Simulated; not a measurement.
**interstitial H in Be: molecular dynamics**

The plan is to see whether the interstitial stays in its void or moves on. The start is relaxed first. Runs: 240 steps of 0.5 fs under a Langevin thermostat at 600 K; 300 steps of 0.75 fs at constant energy, with velocities drawn for 840 K. The host cell (hcp) has 16 atoms; the extra atom is the last.

All numbers below are computed with an electronic-structure code (DFT LDA, plane waves, PAW, scalar-relativistic, no spin polarisation).

## 1. The system as given

The cell holds 17 atoms (Be16H): a = 4.580 Å, b = 3.966 Å, c = 7.177 Å, α = 90.00°, β = 90.00°, γ = 90.00°.

The coordinates stand in the first input below.

## 2. Relaxing the start

File input.yaml:

```yaml
crystal:
  lattice:
    - [-2.29, -3.966396, 0.0]
    - [3.435, -1.983198, 0.0]
    - [0.0, 0.0, 7.17686]
  atoms:
    - { symbol: Be, position: [0.75, 0.5, 0.0] }
    - { symbol: Be, position: [0.5, 0.3333333, 0.25] }
    - { symbol: Be, position: [0.75, 0.5, 0.5] }
    - { symbol: Be, position: [0.5, 0.3333333, 0.75] }
    - { symbol: Be, position: [0.5, 0.0, 0.0] }
    - { symbol: Be, position: [0.25, 0.8333333, 0.25] }
    - { symbol: Be, position: [0.5, 0.0, 0.5] }
    - { symbol: Be, position: [0.25, 0.8333333, 0.75] }
    - { symbol: Be, position: [0.25, 0.5, 0.0] }
    - { symbol: Be, position: [0.0, 0.3333333, 0.25] }
    - { symbol: Be, position: [0.25, 0.5, 0.5] }
    - { symbol: Be, position: [0.0, 0.3333333, 0.75] }
    - { symbol: Be, position: [0.0, 0.0, 0.0] }
    - { symbol: Be, position: [0.75, 0.8333333, 0.25] }
    - { symbol: Be, position: [0.0, 0.0, 0.5] }
    - { symbol: Be, position: [0.75, 0.8333333, 0.75] }
    - { symbol: H, position: [0.7368354, 0.1646407, 0.6266336] }
basis:
  ecutwfc: 420.0
kpoints:
  mp_grid: { grid: [3, 3, 2] }
hamiltonian:
  xc: lda
scf:
  occupations: { method: fermi_dirac, width: 0.1 }
  lower_state_search: "off"
relax:
  f_tol: 0.08
  max_steps: 25
  adjacent_minimum: "off"
```

Started as:

```console
> dft run input.yaml --threads 1 --pin off --max-ram 3072MiB --backend cpu --events-out ev --progress --plain --runs-dir out
```

Standard output:

```text
Warning: RAYON_NUM_THREADS=1 ignored (pool sized by the plan → 1); use --threads N
Engine: dft, aarch64-unknown-linux-gnu
Pseudopotentials: kind: paw
Pseudopotential: Be, paw, valence charge 2, recommended cutoff 420 eV (normal), Be.paw
Pseudopotential: H, paw, valence charge 1, recommended cutoff 420 eV (normal), H.paw
Functional definition: SPW92
  exchange = slater_x
  correlation = pw_c
Crystal: 17 atoms, lattice volume = 130.376 Å³
Basis set: ecut = 420 eV, 2561 PW (Γ)
Bands: 34, of which v1, the nominal top of the filled ones, is band 17 counted from 1 (16 counted from 0)
Symmetry: 1 space group operations
Space group: P1 (ITA 1), of the structure as read, at distance tolerance 5.1e-5 Å
k-points: 10 of 18 (time reversal used)
Non-local potential: Be, projectors of the file, l = 0: 2, l = 1: 2, l = 2: 1
Non-local potential: H, projectors of the file, l = 0: 2, l = 1: 1
PAW form: soft (Blöchl's): semilocal exchange-correlation on the pseudo side does not see the compensation charge
PAW frozen core: Be, regenerated for the run's functional, and the local potential with it (the file was generated under x = pbe(κ = 0.804, μ = 0.2195149727645171), c = pbe(β = 0.06672455060314922))
PAW one-centre angular grid: Be, 110 points (default); XC on 64 Gauss nodes
PAW one-centre angular grid: H, 110 points (default); XC on 64 Gauss nodes
Initial density: superposition of atomic densities (neutral atoms: chi_scale 0, normalization atom), corrected by the library's trained network
Initial wavefunctions: pseudopotential atomic-orbital guess
Functional: x = slater, c = lda
SCF iter   1: F=—  HF=-1425.421599 eV  |F-HF|=—  |Δ(HF+E_count)|=         —  Δρ=6.37e-3  dr2=7.72e-2  ethr=1.77e-3  ⟨swp⟩=6.8  Hψ=2041  notcnv=0  defer=9
preconditioner: auto → Kerker (q_TF=auto, 2.170 Å⁻¹)  [metal: Δε(μ)=0.134 eV  Ē_g=9.608 eV  σ=0.100 eV  W_gap=0.32  n_scr=20 (ndim 8)  ℏωp=18.7 eV  f_vac=0.000  D(μ)=2.81/eV (n_scr^D=16)]
SCF iter   2: F=—  HF=-1425.409097 eV  |F-HF|=—  |Δ(HF+E_count)|=   1.25e-2  Δρ=3.60e-3  dr2=2.72e-2  ethr=2.34e-4  ⟨swp⟩=1.1  Hψ=422  notcnv=0  defer=19
SCF iter   3: F=—  HF=-1425.403152 eV  |F-HF|=—  |Δ(HF+E_count)|=   5.94e-3  Δρ=3.08e-4  dr2=2.15e-4  ethr=8.23e-5  ⟨swp⟩=1.6  Hψ=371  notcnv=0  defer=19
iter 4 did not close the SCF: its close was put off for the readings that it lacked (scf_convergence_deferred on its scf_iter line)
SCF iter   4: F=-1425.403099 eV  HF=-1425.403099 eV  |F-HF|=5.36e-7  |Δ(HF+E_count)|=   5.33e-5  Δρ=4.11e-5  dr2=1.76e-6  ethr=6.51e-7  ⟨swp⟩=2.1  Hψ=406  notcnv=0  defer=19
iter 5 did not close the SCF: its close was put off for the readings that it lacked (scf_convergence_deferred on its scf_iter line)
SCF iter   5: F=-1425.403099 eV  HF=-1425.403099 eV  |F-HF|=2.72e-8  |Δ(HF+E_count)|=   3.45e-7  Δρ=7.99e-6  dr2=7.79e-8  ethr=5.32e-9  ⟨swp⟩=1.8  Hψ=369  notcnv=0  defer=19
SCF iter   6: F=-1425.403099 eV  HF=-1425.403099 eV  |F-HF|=2.19e-10  |Δ(HF+E_count)|=   1.65e-8  Δρ=5.41e-7  dr2=4.17e-10  ethr=2.36e-10  ⟨swp⟩=1.0  Hψ=680  notcnv=0
SCF 1 converged in 6 iterations: F = -1425.403099 eV  dr2 = 4.17e-10
relax step   1: F+E_penalty+E_count = -1425.40309875 eV  Δ(F+E_penalty+E_count) = +0.000e0 eV  max|allowed force component| = 5.665e-1 eV/Å  Δτ_max = 0.0000 Å  (6 SCF iters, dr2 threshold 1.00e-4 eV, accepted)
Initial density: handed on by an earlier stage of this run
Initial wavefunctions: those handed on with the density
iter 1 solved again at ethr=1.94e-4 eV; its pass at ethr=3.10e-3 eV (dr2=6.42e-2 eV) is discarded
SCF iter   1: F=—  HF=-1425.498643 eV  |F-HF|=—  |Δ(HF+E_count)|=         —  Δρ=3.31e-3  dr2=6.21e-2  ethr=1.94e-4  ⟨swp⟩=1.0  Hψ=1265  notcnv=0  defer=54
preconditioner: auto → Kerker (q_TF=auto, 2.170 Å⁻¹)  [metal: Δε(μ)=0.102 eV  Ē_g=9.595 eV  σ=0.100 eV  W_gap=0.24  n_scr=20 (ndim 8)  ℏωp=18.7 eV  f_vac=0.000  D(μ)=2.81/eV (n_scr^D=16)]
SCF iter   2: F=—  HF=-1425.488817 eV  |F-HF|=—  |Δ(HF+E_count)|=   9.83e-3  Δρ=1.84e-3  dr2=2.10e-2  ethr=1.88e-4  ⟨swp⟩=1.0  Hψ=286  notcnv=0  defer=54
SCF iter   3: F=—  HF=-1425.483895 eV  |F-HF|=—  |Δ(HF+E_count)|=   4.92e-3  Δρ=1.67e-4  dr2=9.29e-5  ethr=6.37e-5  ⟨swp⟩=2.5  Hψ=399  notcnv=0  defer=54
SCF iter   4: F=—  HF=-1425.483873 eV  |F-HF|=—  |Δ(HF+E_count)|=   2.26e-5  Δρ=2.69e-5  dr2=1.43e-6  ethr=6.08e-8  ⟨swp⟩=4.0  Hψ=851  notcnv=0
SCF iter   5: F=-1425.483873 eV  HF=-1425.483873 eV  |F-HF|=9.99e-9  |Δ(HF+E_count)|=   3.08e-7  Δρ=4.33e-6  dr2=2.49e-8  ethr=4.32e-9  ⟨swp⟩=1.6  Hψ=817  notcnv=0
SCF 2 converged in 5 iterations: F = -1425.483873 eV  dr2 = 2.49e-8
relax step   2: F+E_penalty+E_count = -1425.48387258 eV  Δ(F+E_penalty+E_count) = -8.077e-2 eV  max|allowed force component| = 2.876e-1 eV/Å  Δτ_max = 0.0280 Å  (5 SCF iters, dr2 threshold 2.01e-5 eV, accepted)
SCF iter   1: F=—  HF=-1425.522406 eV  |F-HF|=—  |Δ(HF+E_count)|=         —  Δρ=3.19e-3  dr2=4.85e-2  ethr=1.55e-3  ⟨swp⟩=3.7  Hψ=868  notcnv=0  defer=54
preconditioner: auto → Kerker (q_TF=auto, 2.170 Å⁻¹)  [metal: Δε(μ)=0.113 eV  Ē_g=9.596 eV  σ=0.100 eV  W_gap=0.27  n_scr=20 (ndim 8)  ℏωp=18.7 eV  f_vac=0.000  D(μ)=2.82/eV (n_scr^D=16)]
SCF iter   2: F=—  HF=-1425.513626 eV  |F-HF|=—  |Δ(HF+E_count)|=   8.78e-3  Δρ=1.76e-3  dr2=1.53e-2  ethr=1.47e-4  ⟨swp⟩=1.0  Hψ=420  notcnv=0  defer=54
SCF iter   3: F=—  HF=-1425.509514 eV  |F-HF|=—  |Δ(HF+E_count)|=   4.11e-3  Δρ=1.73e-4  dr2=1.12e-4  ethr=4.65e-5  ⟨swp⟩=2.3  Hψ=403  notcnv=0  defer=54
SCF iter   4: F=—  HF=-1425.509492 eV  |F-HF|=—  |Δ(HF+E_count)|=   2.26e-5  Δρ=3.20e-5  dr2=2.64e-6  ethr=3.40e-7  ⟨swp⟩=2.1  Hψ=396  notcnv=0  defer=54
SCF iter   5: F=—  HF=-1425.509491 eV  |F-HF|=—  |Δ(HF+E_count)|=   2.17e-7  Δρ=6.12e-6  dr2=7.47e-8  ethr=3.03e-10  ⟨swp⟩=4.2  Hψ=876  notcnv=0
SCF iter   6: F=-1425.509491 eV  HF=-1425.509491 eV  |F-HF|=2.01e-10  |Δ(HF+E_count)|=   1.58e-8  Δρ=6.19e-7  dr2=4.99e-10  ethr=2.26e-10  ⟨swp⟩=2.1  Hψ=874  notcnv=0
SCF 3 converged in 6 iterations: F = -1425.509491 eV  dr2 = 4.99e-10
relax step   3: F+E_penalty+E_count = -1425.50949147 eV  Δ(F+E_penalty+E_count) = -2.562e-2 eV  max|allowed force component| = 7.090e-2 eV/Å  Δτ_max = 0.0279 Å  (6 SCF iters, accepted)
SCF converged after 6 iterations
Free energy (F): -1425.509491 eV
Harris-Foulkes:  -1425.509491 eV  (|F-HF|=2.01e-10)
Internal energy: -1425.422999 eV  (E = F + TS)
E sigma→0 (E₀):  -1425.466245 eV
Entropy (-TS):   -0.086493 eV (-5.088 meV/atom)
Fermi energy:    8.084214 eV
--- Per-component energies (eV) ---
  E_band       = 89.624265
  E_kinetic    = 353.375818
  E_local      = 26.158338  (includes V_loc(G=0)·N_el)
  E_nonlocal   = 74.271611
  E_hartree    = 3.854985
  E_xc         = -324.005788
  E_vxc        = -346.579662  (∫ρ·V_xc dr)
  E_paw        = -882.207585  (= ΣΔE_a)
  E_vpaw       = -25.310693  (= ΣTr[D̂ρ^β])
  E_aug_tail   = -0.001134  (compensation charges beyond the density's cutoff)
  E_ewald      = -677.353838
  E_core_change = 0.484594  (= ΣΔE_core)
  E_smearing   = -0.086493  (= −TS)
  E_closure    = -0.000000  (closes the sum)
  Σ components = -1425.509491   (vs F -1425.509491, Δ=0.00e0)
--- Forces (eV/Å), atoms counted from 1 ---
  atom   1  Be    -0.00307052     0.00326413    -0.00649542
  atom   2  Be    -0.00205829    -0.00022357     0.00920608
  atom   3  Be    -0.00365870     0.01078594     0.00557124
  atom   4  Be     0.01974629     0.00384027     0.02801420
  atom   5  Be     0.00072709    -0.00182458    -0.01077556
  atom   6  Be     0.00179962    -0.00177731    -0.00637820
  atom   7  Be    -0.00824325     0.01478791    -0.02377660
  atom   8  Be    -0.00646062    -0.00362179    -0.00798781
  atom   9  Be    -0.00072824    -0.00001315     0.00569942
  atom  10  Be    -0.00190915     0.00188973     0.00157972
  atom  11  Be     0.00123721    -0.00760607     0.00722184
  atom  12  Be     0.01243078     0.01987558     0.00630089
  atom  13  Be     0.00257181    -0.00042175    -0.00279143
  atom  14  Be     0.00357881    -0.00066425     0.00727433
  atom  15  Be     0.01316083     0.02326118    -0.00315076
  atom  16  Be    -0.00116856     0.00935233     0.00559154
  atom  17  H     -0.02795329    -0.07090179    -0.01510412
  max |Σ_I F_I| component: 2.81e-6 eV/Å
--- Relaxed structure (3 steps of the walk, 3 accepted, 0 SCFs on fresh bases) ---
  F+E_penalty+E_count = -1425.50949147 eV   max|allowed force component| = 7.090e-2 eV/Å
  atoms:
    - { symbol: Be, position: [0.7497358300748223, 0.4931276791925321, 0.00472229642274377] }
    - { symbol: Be, position: [0.49840399071704733, 0.33494127408695545, 0.24935307034794638] }
    - { symbol: Be, position: [0.7502832357107377, 0.5070031663754189, 0.49557423269762596] }
    - { symbol: Be, position: [0.49253980162914085, 0.3394455782195103, 0.7545528096564881] }
    - { symbol: Be, position: [0.49840473501409066, -0.0017794622010698091, 0.0008701861294856171] }
    - { symbol: Be, position: [0.24943124918067555, 0.8300339749184029, 0.24746467322880808] }
    - { symbol: Be, position: [0.4924363555690851, -0.006243643471754101, 0.49554007602395017] }
    - { symbol: Be, position: [0.24889952106819416, 0.8323736579134933, 0.7523082058368318] }
    - { symbol: Be, position: [0.24944805755256136, 0.5028803870188296, 0.002705497080942376] }
    - { symbol: Be, position: [0.0005973290417296273, 0.3348996237717625, 0.2497373874164306] }
    - { symbol: Be, position: [0.24893094516801814, 0.5006881262030763, 0.4979145210382691] }
    - { symbol: Be, position: [0.007548008615650137, 0.33847067934338704, 0.754767135627527] }
    - { symbol: Be, position: [0.0005980116600329327, -0.0017465814316216693, 0.00047453505509966094] }
    - { symbol: Be, position: [0.7497308693814013, 0.840151848211862, 0.2453817943043522] }
    - { symbol: Be, position: [0.00763919390456414, -0.005321296685616543, 0.49532984482972164] }
    - { symbol: Be, position: [0.7502863173573858, 0.8265468406178673, 0.7543571984357111] }
    - { symbol: H, position: [0.7419219483548622, 0.165835247916965, 0.6255801358680668] }
```

Wall time 8.8 s (1 thread of Arm Neoverse V1, shared host); peak memory 0.3 GiB.

Step by step:

```csv
step,energy from step 1 (eV/cell),largest force component (eV/Å)
1,0.0000,0.5665
2,-0.0808,0.2876
3,-0.1064,0.0709
```

Step 1 is the start.

The largest move, 0.05 Å, is shared by several atoms, Be7 among them.

## 3. Run 1

240 steps of 0.5 fs under a Langevin thermostat at 600 K, from the relaxed start.

File input.yaml:

```yaml
crystal:
  lattice:
    - [-2.29, -3.966396, 0.0]
    - [3.435, -1.983198, 0.0]
    - [0.0, 0.0, 7.17686]
  atoms:
    - { symbol: Be, position: [0.74973583, 0.49312768, 0.0047223] }
    - { symbol: Be, position: [0.49840399, 0.33494127, 0.24935307] }
    - { symbol: Be, position: [0.75028324, 0.50700317, 0.49557423] }
    - { symbol: Be, position: [0.4925398, 0.33944558, 0.75455281] }
    - { symbol: Be, position: [0.49840474, -0.00177946, 0.00087019] }
    - { symbol: Be, position: [0.24943125, 0.83003397, 0.24746467] }
    - { symbol: Be, position: [0.49243636, -0.00624364, 0.49554008] }
    - { symbol: Be, position: [0.24889952, 0.83237366, 0.75230821] }
    - { symbol: Be, position: [0.24944806, 0.50288039, 0.0027055] }
    - { symbol: Be, position: [0.00059733, 0.33489962, 0.24973739] }
    - { symbol: Be, position: [0.24893095, 0.50068813, 0.49791452] }
    - { symbol: Be, position: [0.00754801, 0.33847068, 0.75476714] }
    - { symbol: Be, position: [0.00059801, -0.00174658, 0.00047454] }
    - { symbol: Be, position: [0.74973087, 0.84015185, 0.24538179] }
    - { symbol: Be, position: [0.00763919, -0.0053213, 0.49532984] }
    - { symbol: Be, position: [0.75028632, 0.82654684, 0.7543572] }
    - { symbol: H, position: [0.74192195, 0.16583525, 0.62558014] }
basis:
  ecutwfc: 420.0
kpoints:
  mp_grid: { grid: [3, 3, 2] }
hamiltonian:
  xc: lda
scf:
  occupations: { method: fermi_dirac, width: 0.1 }
  lower_state_search: "off"
md:
  timestep: 0.5
  n_steps: 240
  ensemble: nvt_langevin
  temperature: 600.0
  initial_velocities: maxwell_boltzmann
  seed: 142305
  friction: 0.005
```

Started as:

```console
> dft run input.yaml --threads 1 --pin off --max-ram 3072MiB --backend cpu --events-out ev --progress --plain --runs-dir out
```

Standard output, cut to the lines that bear on the results:

```text
Warning: md: disabling space-group detection — thermal motion breaks the input geometry's symmetry, so no spatial operation reduces the k-mesh or symmetrises the density; time reversal is kept, so that k and −k are solved as one point where they differ and the mesh holds both, and exact [...]
Warning: RAYON_NUM_THREADS=1 ignored (pool sized by the plan → 1); use --threads N
[...]
Pseudopotentials: kind: paw
Pseudopotential: Be, paw, valence charge 2, recommended cutoff 420 eV (normal), Be.paw
Pseudopotential: H, paw, valence charge 1, recommended cutoff 420 eV (normal), H.paw
[...]
md step     8: t =     4.00 fs  T =   499.3 K  F+E_penalty+E_count = -1425.34602237 eV  E_kin = 1.097179 eV  (3 SCF iters)
[...]
md step    16: t =     8.00 fs  T =   335.0 K  F+E_penalty+E_count = -1424.97688953 eV  E_kin = 0.736204 eV  (4 SCF iters)
[...]
md step    24: t =    12.00 fs  T =   201.6 K  F+E_penalty+E_count = -1424.62743051 eV  E_kin = 0.443047 eV  (3 SCF iters)
[...]
md step    32: t =    16.00 fs  T =   143.5 K  F+E_penalty+E_count = -1424.45850432 eV  E_kin = 0.315254 eV  (3 SCF iters)
md step    33: t =    16.50 fs  T =   134.6 K  F+E_penalty+E_count = -1424.45117073 eV  E_kin = 0.295727 eV  (3 SCF iters)
md step    34: t =    17.00 fs  T =   134.8 K  F+E_penalty+E_count = -1424.44650057 eV  E_kin = 0.296231 eV  (3 SCF iters)
```

## 4. The log goes on: dynamics from the start

The log, continued, cut to the lines that bear on the results:

```text
md step    35: t =    17.50 fs  T =   134.0 K  F+E_penalty+E_count = -1424.44441481 eV  E_kin = 0.294482 eV  (3 SCF iters)
[...]
md step    54: t =    27.00 fs  T =   302.3 K  F+E_penalty+E_count = -1424.75736577 eV  E_kin = 0.664280 eV  (3 SCF iters)
[...]
md step    73: t =    36.50 fs  T =   381.1 K  F+E_penalty+E_count = -1424.87894612 eV  E_kin = 0.837473 eV  (3 SCF iters)
[...]
  atom   3  Be     0.09961332     0.43258045    -0.65198400
  atom   4  Be    -0.03050629    -0.18692310    -0.00179054
  atom   5  Be    -0.08808963    -0.48031291     0.07082260
  atom   6  Be     0.47883155     0.82586330    -0.85680213
  atom   7  Be     0.68450201     0.22733971     0.59910033
  atom   8  Be     0.41833962     0.02006197    -0.64062006
[...]
--- MD trajectory: 240 steps, t = 0.0 → 120.0 fs ---
  final state: T = 521.6 K   F+E_penalty+E_count = -1424.54035869 eV   E_kin = 1.146105 eV
```

Wall time 8.1 min (1 thread of Arm Neoverse V1, shared host); peak memory 0.32 GiB.

## 5. The trajectory

One step in 18; energies are changes from step 0; msd is the mean square displacement from the start, the centre of mass held:

```csv
time (fs),T (K),potential energy change (meV/atom),msd H (Å²),msd Be (Å²)
0.0,565,0.0,0.000,0.000
9.0,300,37.1,0.085,0.010
18.0,134,62.6,0.111,0.022
27.0,302,44.2,0.058,0.018
36.0,391,37.1,0.010,0.013
45.0,416,38.0,0.008,0.011
54.0,423,41.7,0.002,0.013
63.0,448,51.6,0.022,0.017
72.0,434,55.4,0.040,0.019
81.0,401,57.4,0.219,0.017
90.0,545,41.3,0.114,0.014
99.0,394,64.6,0.080,0.017
108.0,428,54.8,0.034,0.019
117.0,522,55.8,0.141,0.017
120.0,522,57.0,0.137,0.017
```

time (fs), T (K) and a bar:
```
      0.0        565 ##############################
      5.0        463 #######################
     10.5        248 #######
     15.5        149 
     21.0        186 ###
     26.0        296 ###########
     31.5        359 ###############
     36.5        381 #################
     41.5        415 ###################
     47.0        425 ####################
     52.0        396 ##################
     57.5        408 ###################
     62.5        450 ######################
     68.0        458 ######################
     73.0        428 ####################
     78.5        380 #################
     83.5        467 #######################
     88.5        566 ##############################
     94.0        523 ###########################
     99.0        394 ##################
    104.5        419 ###################
    109.5        448 ######################
    115.0        540 ############################
    120.0        522 ###########################
```

Maxima of the velocity power spectrum (cm⁻¹, relative height; resolution about 560 cm⁻¹): 490 (100).

[end of part 1 of 2]
